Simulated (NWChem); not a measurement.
System: C$_{2}$H$_{2}$BrF; SMILES Br/C=C\F

```xyz
6

F     -0.7946     2.0564     0.0000
C      0.4910     1.7576     0.0000
C      0.9598     0.5128     0.0000
Br    -0.1412    -0.9946     0.0000
H      1.1486     2.6324     0.0000
H      2.0333     0.3231     0.0000
```
Atoms are numbered in this order, from 1.

Results from NWChem. Pople sets run with spherical d functions. Structure relaxed at the PBE0/def2-SVP level. Vzz is the largest principal value of the second derivative of the potential at the nucleus (NWChem prints the opposite sign); η is the asymmetry. Non-relativistic.

```
level                   Vzz Br4 (a.u.)  η Br4  relative time
----------------------  --------------  -----  -------------
Hartree-Fock/6-31G*              7.004   0.06              1
Hartree-Fock/def2-TZVP           7.462   0.06              6
B3LYP/def2-SVP                   7.410   0.10              2
B3LYP/def2-TZVP                  7.504   0.10              7
```

Relative times are rough (shared machine, one core).
